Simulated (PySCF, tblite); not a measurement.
# C4H10SeSi: geometry, infrared bands and NMR shifts

Aim: predict the infrared bands and NMR shifts of C4H10SeSi (`C[C@@H]1CC[Se][SiH2]1`).

Computed with tblite 0.8.0 and PySCF 2.14.0, with density-fitted response routines of our own, on a single molecule in the gas phase. Atoms count from 0, in the outputs and in this text.

## (1) The starting structure

16 atoms, charge 0, multiplicity 1; geometry from: force field or distance geometry start.

Bonds of the start (Å): C0–C1 1.53, C1–C2 1.55, C2–C3 1.54, C3–Se4 1.95, Se4–Si5 2.27, Si5–C1 1.86, C0–H6 1.11, C0–H7 1.11, C0–H8 1.11, C1–H9 1.10, C2–H10 1.11, C2–H11 1.11, C3–H12 1.12, C3–H13 1.11, Si5–H14 1.47, Si5–H15 1.48.

## (2) Optimising the geometry with GFN2-xTB

What the job is given:

```
{"job": {"kind": "relax", "xc": "GFN2-xTB", "basis": "xTB"}, "charge": 0, "multiplicity": 1}
C     -1.466100    -1.222800     0.273700
C     -0.320300    -0.430700    -0.348800
C      0.897200    -0.366900     0.610700
C      1.919600     0.647300     0.073600
Se     1.108100     2.396700    -0.184800
Si    -0.812200     1.319400    -0.720400
H     -1.816800    -0.743500     1.216200
H     -2.320100    -1.256200    -0.433300
H     -1.147600    -2.263600     0.493400
H     -0.009700    -0.923200    -1.285000
H      0.560500    -0.047600     1.621800
H      1.354600    -1.370000     0.694300
H      2.748700     0.736500     0.819400
H      2.340100     0.280100    -0.886600
H     -1.150300     1.483900    -2.137600
H     -1.893200     1.769600     0.182100
```

Started as:

```sh
$ OMP_NUM_THREADS=1 python probes_run.py task.json out
```

The driver reads the jobs from task.json and runs them one after another.

Standard output:

```text
step      E/eV     max force
  0    -505.85984    1.502
  1    -505.95463    0.689
  2    -505.98053    0.236
  3    -505.98578    0.196
  4    -505.98947    0.118
  5    -505.99100    0.102
  6    -505.99238    0.096
  7    -505.99361    0.111
  8    -505.99483    0.090
  9    -505.99591    0.087
 10    -505.99686    0.083
 11    -505.99763    0.071
 12    -505.99820    0.052
 13    -505.99860    0.049
 14    -505.99888    0.051
 15    -505.99908    0.033
 16    -505.99926    0.038
 17    -505.99947    0.042
 18    -505.99971    0.034
 19    -505.99994    0.042
 20    -506.00014    0.033
 21    -506.00032    0.038
 22    -506.00053    0.040
 23    -506.00076    0.038
 24    -506.00094    0.036
 25    -506.00105    0.021
 26    -506.00110    0.019
 27    -506.00115    0.015
 28    -506.00119    0.014
 29    -506.00121    0.013
 30    -506.00124    0.013
 31    -506.00127    0.018
 32    -506.00133    0.025
 33    -506.00142    0.031
 34    -506.00153    0.026
 35    -506.00163    0.025
 36    -506.00172    0.024
 37    -506.00181    0.026
 38    -506.00193    0.031
 39    -506.00205    0.032
 40    -506.00215    0.024
 41    -506.00222    0.022
 42    -506.00229    0.022
 43    -506.00238    0.023
 44    -506.00246    0.026
 45    -506.00252    0.026
 46    -506.00257    0.021
 47    -506.00261    0.015
 48    -506.00264    0.019
 49    -506.00267    0.020
 50    -506.00270    0.015
 51    -506.00272    0.010
 52    -506.00274    0.009
```

Step by step: (not every step is listed)

| step | energy from step 0 (eV) | largest force (eV/Å) |
| --- | --- | --- |
| 0 | 0.0000 | 1.5024 |
| 1 | -0.0948 | 0.6894 |
| 2 | -0.1207 | 0.2365 |
| 3 | -0.1259 | 0.1957 |
| 4 | -0.1296 | 0.1179 |
| 5 | -0.1312 | 0.1025 |
| 6 | -0.1325 | 0.0957 |
| 7 | -0.1338 | 0.1111 |
| 8 | -0.1350 | 0.0903 |
| 11 | -0.1378 | 0.0712 |
| 14 | -0.1390 | 0.0514 |
| 17 | -0.1396 | 0.0425 |
| 20 | -0.1403 | 0.0333 |
| 23 | -0.1409 | 0.0375 |
| 26 | -0.1413 | 0.0186 |
| 29 | -0.1414 | 0.0131 |
| 32 | -0.1415 | 0.0250 |
| 35 | -0.1418 | 0.0249 |
| 38 | -0.1421 | 0.0313 |
| 41 | -0.1424 | 0.0216 |
| 44 | -0.1426 | 0.0258 |
| 47 | -0.1428 | 0.0150 |
| 48 | -0.1428 | 0.0191 |
| 49 | -0.1428 | 0.0205 |
| 50 | -0.1429 | 0.0147 |
| 51 | -0.1429 | 0.0098 |
| 52 | -0.1429 | 0.0085 |

Close pairs (by a distance rule), those that changed most:

| bond | before (Å) | after (Å) | change (Å) |
| --- | --- | --- | --- |
| C1–Si5 | 1.856 | 1.915 | +0.060 |
| C3–Se4 | 1.946 | 1.987 | +0.041 |
| C3–H12 | 1.119 | 1.090 | -0.029 |
| C0–H6 | 1.114 | 1.088 | -0.026 |
| C1–C2 | 1.551 | 1.527 | -0.024 |
| C0–H7 | 1.109 | 1.087 | -0.022 |
| C0–H8 | 1.110 | 1.090 | -0.021 |
| C2–C3 | 1.537 | 1.516 | -0.021 |

The final coordinates are the input of the step that follows.

## (3) Infrared spectrum with GFN2-xTB

What the job is given:

```
{"job": {"kind": "ir", "xc": "GFN2-xTB", "basis": "xTB"}, "charge": 0, "multiplicity": 1}
C     -1.451326    -1.266334     0.252325
C     -0.320857    -0.425416    -0.324790
C      0.870932    -0.348417     0.627057
C      1.935536     0.586745     0.087499
Se     1.151902     2.375516    -0.279343
Si    -0.840644     1.375791    -0.717287
H     -1.815626    -0.837595     1.183531
H     -2.282642    -1.319872    -0.446525
H     -1.111532    -2.281300     0.456029
H      0.018322    -0.898196    -1.253573
H      0.533899     0.008461     1.604553
H      1.313059    -1.339440     0.769821
H      2.752067     0.735271     0.793736
H      2.344279     0.223846    -0.857337
H     -1.245008     1.546044    -2.111238
H     -1.859959     1.873839     0.204132
```

Standard output:

```text
mode    cm-1     km/mol
  1      63.2      2.68
  2     205.2      0.82
  3     227.9      0.08
  4     244.7      1.25
  5     258.8      0.36
  6     339.5      0.74
  7     396.3     27.46
  8     464.0     11.47
  9     487.3     55.59
 10     516.3     12.55
 11     547.8      3.04
 12     633.8    223.20
 13     667.8    227.65
 14     767.0    271.22
 15     811.7      0.52
 16     930.2      7.63
 17     938.0      2.05
 18    1013.8      5.23
 19    1044.9      6.82
 20    1061.5      2.11
 21    1109.3      6.37
 22    1139.3      6.31
 23    1177.7      0.78
 24    1227.0     42.84
 25    1274.8      1.05
 26    1286.4      1.05
 27    1337.8      1.31
 28    1420.6      1.29
 29    1443.1      2.74
 30    1485.0      2.16
 31    1504.9      1.33
 32    1509.2      5.12
 33    2266.7    352.62
 34    2272.9    174.10
 35    2915.2     35.26
 36    2940.0     44.82
 37    2956.7      7.04
 38    2965.2     46.64
 39    2987.3     16.14
 40    3008.4     45.52
 41    3028.1     36.87
 42    3037.7     21.99
```

The strongest bands and the atoms that carry them (share of the mass-weighted mode):

| cm⁻¹ | km/mol | atoms |
| --- | --- | --- |
| 487 | 55.6 | H14 36 %, H15 35 %, Si5 15 % |
| 634 | 223.2 | H15 46 %, H14 23 %, C1 16 % |
| 668 | 227.7 | Si5 31 %, C1 23 %, H14 14 %, H15 10 % |
| 767 | 271.2 | H14 48 %, H15 46 % |
| 2267 | 352.6 | H15 57 %, H14 39 % |
| 2273 | 174.1 | H14 58 %, H15 40 % |
| 2965 | 46.6 | H10 60 %, H13 29 % |
| 3008 | 45.5 | H8 88 % |

## (4) Shielding tensors: PBE0/pcSseg-1

The job, as its differences from that of step 3:

```diff
@@ -1,2 +1,2 @@
-{"job": {"kind": "ir", "xc": "GFN2-xTB", "basis": "xTB"}, "charge": 0, "multiplicity": 1}
+{"job": {"kind": "nmr", "xc": "PBE0", "basis": "pcSseg-1"}, "charge": 0, "multiplicity": 1}
 C     -1.451326    -1.266334     0.252325
```

Level: GIAO PBE0/pcSseg-1 NMR shielding, non-relativistic, gas phase.

Standard output:

```text
coarse grid: 59184 points
cycle   1  E = -2848.5938078328  dE = -4.991e-01  |g| = 7.192e-01  |ddm| = 3.698e+00
cycle   2  E = -2848.5922925636  dE =  1.515e-03  |g| = 4.965e-01  |ddm| = 7.118e-01
cycle   3  E = -2848.6282616530  dE = -3.597e-02  |g| = 1.572e-01  |ddm| = 4.995e-01
cycle   4  E = -2848.6346045136  dE = -6.343e-03  |g| = 3.451e-02  |ddm| = 1.927e-01
cycle   5  E = -2848.6349116629  dE = -3.071e-04  |g| = 1.079e-02  |ddm| = 4.693e-02
cycle   6  E = -2848.6349389844  dE = -2.732e-05  |g| = 1.447e-03  |ddm| = 1.003e-02
cycle   7  E = -2848.6349392853  dE = -3.009e-07  |g| = 7.663e-04  |ddm| = 2.030e-03
final grid: 123552 points
cycle   8  E = -2848.6349554397  dE =  7.407e-08  |g| = 1.091e-03  |ddm| = 2.649e-03
cycle   9  E = -2848.6349551068  dE =  3.329e-07  |g| = 1.558e-03  |ddm| = 2.617e-03
cycle  10  E = -2848.6349557661  dE = -6.593e-07  |g| = 8.606e-05  |ddm| = 1.506e-03
cycle  11  E = -2848.6349557679  dE = -1.796e-09  |g| = 8.727e-06  |ddm| = 8.375e-05
cycle  12  E = -2848.6349557679  dE = -2.728e-12  |g| = 5.437e-06  |ddm| = 1.866e-05
converged SCF energy = -2848.6349557679

GIAO shielding tensors (ppm)
atom      isotropic    diamagn.    paramagn.     s11        s22        s33       span
  0 C      168.701     244.840     -76.139    156.400    163.065    186.637     30.238
  1 C      157.132     251.537     -94.405    135.552    157.685    178.159     42.608
  2 C      142.893     248.304    -105.411    119.501    148.467    160.712     41.211
  3 C      148.219     246.763     -98.544    107.335    163.920    173.401     66.066
  4 Se    1987.516    3001.370   -1013.854   1537.296   1767.077   2658.175   1120.879
  5 Si     360.316     879.277    -518.960    313.407    353.164    414.378    100.971
  6 H       30.647      29.757       0.891     26.287     28.944     36.710     10.422
  7 H       30.215      28.764       1.451     24.894     27.919     37.833     12.940
  8 H       30.120      29.181       0.938     24.981     27.644     37.734     12.753
  9 H       30.269      32.563      -2.294     25.992     28.770     36.046     10.054
 10 H       30.289      31.756      -1.466     25.972     29.230     35.666      9.694
 11 H       29.503      31.130      -1.627     24.119     27.876     36.513     12.394
 12 H       28.817      29.276      -0.460     21.636     27.167     37.647     16.010
 13 H       28.749      30.155      -1.406     22.240     26.882     37.125     14.885
 14 H       26.778      28.489      -1.711     22.621     24.297     33.414     10.793
 15 H       27.057      28.693      -1.636     23.025     24.653     33.494     10.469
```

Wall time 53 s (1 thread of Arm Neoverse N1, shared host); peak memory 0.77 GiB.

Shifts follow as δ = σ(reference) − σ, with reference shieldings (ppm) from runs at the same level and on the same kind of geometry: ¹H TMS 31.72, ¹³C TMS 186.9, ²⁹Si TMS 349.2, ⁷⁷Se Me2Se 1758. The references are single molecules in the gas phase. Atoms listed in one row are averaged.

| atoms | environment | σ (ppm) | δ (ppm) |
| --- | --- | --- | --- |
| C2 | sp3 CH2 in a ring | 142.9 | 44.0 |
| C3 | sp3 CH2 bonded to Se | 148.2 | 38.7 |
| C1 | sp3 CH bonded to Si | 157.1 | 29.8 |
| C0 | methyl carbon | 168.7 | 18.2 |
| H14 | hydrogen on a silicon bonded to C, Se, in a 5-membered ring | 26.78 | 4.94 |
| H15 | hydrogen on a silicon bonded to C, Se, in a 5-membered ring | 27.06 | 4.66 |
| H13 | hydrogen on an sp3 CH2 bonded to Se | 28.75 | 2.97 |
| H12 | hydrogen on an sp3 CH2 bonded to Se | 28.82 | 2.90 |
| H11 | hydrogen on an sp3 CH2 in a ring | 29.50 | 2.21 |
| H9 | hydrogen on an sp3 CH bonded to Si | 30.27 | 1.45 |
| H10 | hydrogen on an sp3 CH2 in a ring | 30.29 | 1.43 |
| H6, H7, H8 | hydrogen on a methyl carbon | 30.33 | 1.39 |
| Se4 | selenium bonded to C, Si, in a 5-membered ring | 1988 | -229 |
| Si5 | silicon bonded to C, Se, 2 H, in a 5-membered ring | 360.3 | -11.2 |

The run also stored atomic charges by several schemes (e):

| atoms | Mulliken | IAO | Hirshfeld | ESP fit |
| --- | --- | --- | --- | --- |
| C0 | -0.20 | -0.41 | -0.12 | -0.53 |
| C1 | -0.60 | -0.36 | -0.10 | 0.04 |
| C2 | -0.18 | -0.25 | -0.07 | -0.30 |
| C3 | -0.23 | -0.35 | -0.08 | -0.39 |
| Se4 | -0.39 | -0.15 | -0.08 | -0.23 |
| Si5 | 0.69 | 0.61 | 0.29 | 0.37 |

Mayer bond orders: C0–C1 1.05, C1–C2 1.00, C2–C3 1.03, C3–Se4 1.00, Se4–Si5 0.97, Si5–C1 0.88.

Ring of atoms C1, C2, C3, Se4, Si5: NICS(0) -7.1, NICS(1) -4.4, NICS(1)zz -1.4 ppm (means of both faces).

## (5) Outcome

| quantity | value |
| --- | --- |
| strongest single infrared mode (GFN2-xTB) | 2267 cm⁻¹, 353 km/mol |
| zero-point energy (GFN2-xTB) | 79.9 kcal/mol |
| ¹³C shifts against TMS (PBE0/pcSseg-1) | 44.0, 38.7, 29.8, 18.2 ppm |
| ¹H shifts against TMS (PBE0/pcSseg-1, means over atoms taken as alike) | 4.94, 4.66, 2.97, 2.90, 2.21, 1.45, 1.43, 1.39 ppm |
| ⁷⁷Se shifts against Me2Se (PBE0/pcSseg-1) | -229 ppm |
| ²⁹Si shifts against TMS (PBE0/pcSseg-1) | -11.2 ppm |

The optimisation took 52 steps and gained 0.143 eV; among the close pairs (by a distance rule), C1–Si5 changed most, from 1.856 to 1.915 Å. All 42 modes are real, so the xTB geometry is a minimum. The strongest single mode, at 2267 cm⁻¹, moves mainly H15 and H14. Unscaled tight-binding wavenumbers are off by several per cent, some by more. Its intensities can rank the bands wrongly. At PBE0/pcSseg-1: The widest tensor belongs to Se4: span 1121 ppm, with a paramagnetic part of -1014 ppm. Spin-orbit coupling is left out, which matters for shieldings and couplings at and beside the heavy atoms.
